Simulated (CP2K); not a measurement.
# CH7GaOSi (SMILES OC[SiH2][GaH2]): GFN2-xTB

What is the energy difference between two shapes of CH7GaOSi at GFN2-xTB? 

The calculation is run with CP2K 2026.2.

1 further run of the same task is left out (it didn't finish).

## (1) Starting point

CH7GaOSi has 11 atoms, charge 0, and is taken as a singlet. SMILES: `OC[SiH2][GaH2]`. The shape comes from GFN2-xTB, which is rough for such elements, and wasn't checked as a minimum. This is one conformer, not always the lowest.

Bond lengths: O1–C2 1.449 Å, C2–Si3 1.951 Å, O1–Ga4 2.180 Å, Si3–Ga4 2.404 Å, O1–H5 0.966 Å, C2–H6 1.092 Å, C2–H7 1.091 Å, Si3–H8 1.477 Å, Si3–H9 1.477 Å, Ga4–H10 1.585 Å, Ga4–H11 1.585 Å. Some angles: O1–C2–Si3 102.1°, C2–O1–Ga4 104.2°, C2–Si3–Ga4 82.8°, O1–Ga4–Si3 70.9°, O1–C2–H6 109.2°, O1–C2–H7 109.2°, Si3–C2–H6 113.7°, Si3–C2–H7 113.8°, C2–O1–H5 111.4°, Ga4–O1–H5 144.4°.

## (2) The energy at GFN2-xTB

molecule.xyz reads:

```xyz
11

O     -0.267760     0.710600    -0.992980
C     -0.479530     0.990920     0.413090
Si     0.207150    -0.626510     1.261590
Ga     0.644430    -1.269190    -1.012920
H     -0.567440     1.442480    -1.547360
H      0.066910     1.895630     0.685670
H     -1.542830     1.163070     0.589070
H     -0.914050    -1.103990     2.096840
H      1.210060    -0.133910     2.228160
H      2.000940    -0.990880    -1.784660
H     -0.357870    -2.078230    -1.936500
```

gas.inp reads:

```
&GLOBAL
    PROJECT_NAME gas
    RUN_TYPE ENERGY
    PRINT_LEVEL MEDIUM
&END GLOBAL
&FORCE_EVAL
    METHOD QUICKSTEP
    &DFT
        CHARGE 0
        MULTIPLICITY 1
        # Quickstep
        &QS
            METHOD XTB
            EPS_DEFAULT 1.0E-10
            &XTB
                GFN_TYPE TBLITE
                &TBLITE
                    METHOD GFN2
                &END TBLITE
                CHECK_ATOMIC_CHARGES F
            &END XTB
        &END QS
        &POISSON
            PERIODIC NONE
            POISSON_SOLVER ANALYTIC
        &END POISSON
        &SCF
            SCF_GUESS ATOMIC
            EPS_SCF 1.0E-07
            MAX_SCF 150
            ADDED_MOS 8
            &DIAGONALIZATION
                ALGORITHM STANDARD
            &END DIAGONALIZATION
            &MIXING
                METHOD DIRECT_P_MIXING
                ALPHA 0.4
            &END MIXING
        &END SCF
        &PRINT
            &MOMENTS
                PERIODIC F
                REFERENCE COM
                MAX_MOMENT 1
            &END MOMENTS
            &MO ON
                ENERGIES T
                OCCUPATION_NUMBERS T
                NDIGITS 6
                &EACH
                    QS_SCF 0
                &END EACH
                ADD_LAST NUMERIC
            &END MO
            &HIRSHFELD OFF
            &END HIRSHFELD
        &END PRINT
    &END DFT
    # atoms, cell and kinds
    &SUBSYS
        # box in angstrom
        &CELL
            ABC [angstrom] 11.5 12 12.2
            PERIODIC NONE
        &END CELL
        &TOPOLOGY
            COORD_FILE_NAME molecule.xyz
            COORD_FILE_FORMAT XYZ
            &CENTER_COORDINATES
            &END CENTER_COORDINATES
        &END TOPOLOGY
    &END SUBSYS
&END FORCE_EVAL
```

Launch:

```
$ OMP_NUM_THREADS=1 cp2k.psmp gas.inp > gas.out
```

Log:

```text
CP2K| version string:                                       CP2K version 2026.2
[...]
 GLOBAL| Method name                                                        CP2K
[...]
 GLOBAL| Run type                                                         ENERGY
[...]
                             - Atoms:                                         11
[...]
                             - Spherical basis functions:                     33
[...]
 Number of electrons:                                                         24
[...]
  *** SCF run converged in    17 steps ***
[...]
  Fermi energy:                                                -0.24740629227218
[...]
 TB_DIPOLE| Moment [Debye]         -1.04886374       1.94355236       2.45812142
 TB_DIPOLE| Derivative [a.u.]       0.00000000       0.00000000       0.00000000
[...]
 ENERGY| Total FORCE_EVAL ( QS ) energy [hartree]            -12.679381598416889
[...]
```

Wall time 0.44 s (1 thread of Arm Neoverse N1, shared host); peak memory 0.14 GiB.

## (3) The distorted shape, same level

molecule.xyz reads:

```xyz
11

O     -0.280631     0.721962    -1.013452
C     -0.436051     1.009746     0.403333
Si     0.216573    -0.618705     1.269535
Ga     0.651830    -1.247325    -0.996777
H     -0.566957     1.427196    -1.557575
H      0.073685     1.872616     0.702303
H     -1.523771     1.172914     0.630819
H     -0.908306    -1.100690     2.084309
H      1.244124    -0.099897     2.197270
H      1.998719    -1.029232    -1.792031
H     -0.366051    -2.078325    -1.942631
```

run.inp reads:

```
&GLOBAL
  PROJECT run
  RUN_TYPE ENERGY
  PRINT_LEVEL MEDIUM
&END GLOBAL

&FORCE_EVAL
  METHOD QUICKSTEP
  &DFT
    CHARGE 0
    MULTIPLICITY 1
    &QS
      METHOD XTB
      EPS_DEFAULT 1.0E-10
      &XTB
        GFN_TYPE TBLITE
        &TBLITE
          METHOD GFN2
        &END TBLITE
        CHECK_ATOMIC_CHARGES F
      &END XTB
    &END QS
    ! no periodic images
    &POISSON
      PERIODIC NONE
      POISSON_SOLVER ANALYTIC
    &END POISSON
    &SCF
      SCF_GUESS ATOMIC
      EPS_SCF 1.0E-07
      MAX_SCF 150
      ADDED_MOS 8
      &DIAGONALIZATION
        ALGORITHM STANDARD
      &END DIAGONALIZATION
      &MIXING
        METHOD DIRECT_P_MIXING
        ALPHA 0.4
      &END MIXING
    &END SCF
    ! extra output
    &PRINT
      &MOMENTS
        PERIODIC F
        REFERENCE COM
        MAX_MOMENT 1
      &END MOMENTS
      &MO ON
        ENERGIES T
        OCCUPATION_NUMBERS T
        NDIGITS 6
        &EACH
          QS_SCF 0
        &END EACH
        ADD_LAST NUMERIC
      &END MO
      &HIRSHFELD OFF
      &END HIRSHFELD
    &END PRINT
  &END DFT
  ! atoms, cell and kinds
  &SUBSYS
    ! vacuum box
    &CELL
      ABC [angstrom] 11.5 12 12.1
      PERIODIC NONE
    &END CELL
    &TOPOLOGY
      COORD_FILE_NAME molecule.xyz
      COORD_FILE_FORMAT XYZ
      &CENTER_COORDINATES
      &END CENTER_COORDINATES
    &END TOPOLOGY
  &END SUBSYS
&END FORCE_EVAL
```

Launch:

```
$ OMP_NUM_THREADS=1 cp2k.psmp run.inp > run.out
```

Log:

```text
CP2K| version string:                                       CP2K version 2026.2
[...]
 GLOBAL| Method name                                                        CP2K
[...]
 GLOBAL| Run type                                                         ENERGY
[...]
                             - Atoms:                                         11
[...]
                             - Spherical basis functions:                     33
[...]
 Number of electrons:                                                         24
[...]
  *** SCF run converged in    17 steps ***
[...]
  Fermi energy:                                                -0.24948761887476
[...]
 TB_DIPOLE| Moment [Debye]         -0.94087553       2.03633078       2.62422258
 TB_DIPOLE| Derivative [a.u.]       0.00000000       0.00000000       0.00000000
[...]
 ENERGY| Total FORCE_EVAL ( QS ) energy [hartree]            -12.675865213858588
[...]
```

It took 0.44 s on 1 thread of Arm Neoverse N1, shared host; peak memory 0.14 GiB.

## (4) Outcome

Level: GFN2-xTB.

| quantity | value |
| --- | --- |
| first shape: total energy | -12.67938 Eh |
| first shape: dipole moment (from atomic charges alone) | 3.30 D |
| first shape: HOMO energy | -9.99 eV |
| first shape: LUMO energy | -5.84 eV |
| first shape: HOMO–LUMO gap | 4.16 eV |
| distorted shape: total energy | -12.67587 Eh |
| distorted shape: dipole moment (from atomic charges alone) | 3.45 D |
| distorted shape: HOMO energy | -9.98 eV |
| distorted shape: LUMO energy | -5.89 eV |
| distorted shape: HOMO–LUMO gap | 4.08 eV |
| energy change with the atoms displaced | 0.096 eV |

**Reading.** With the atoms displaced the energy rises by 0.10 eV (2.2 kcal/mol). The dipole (first shape) comes from point charges on the atoms alone, without atomic dipoles, so it is partial. The dipole (distorted shape) comes from point charges on the atoms alone, without atomic dipoles, so it is partial.
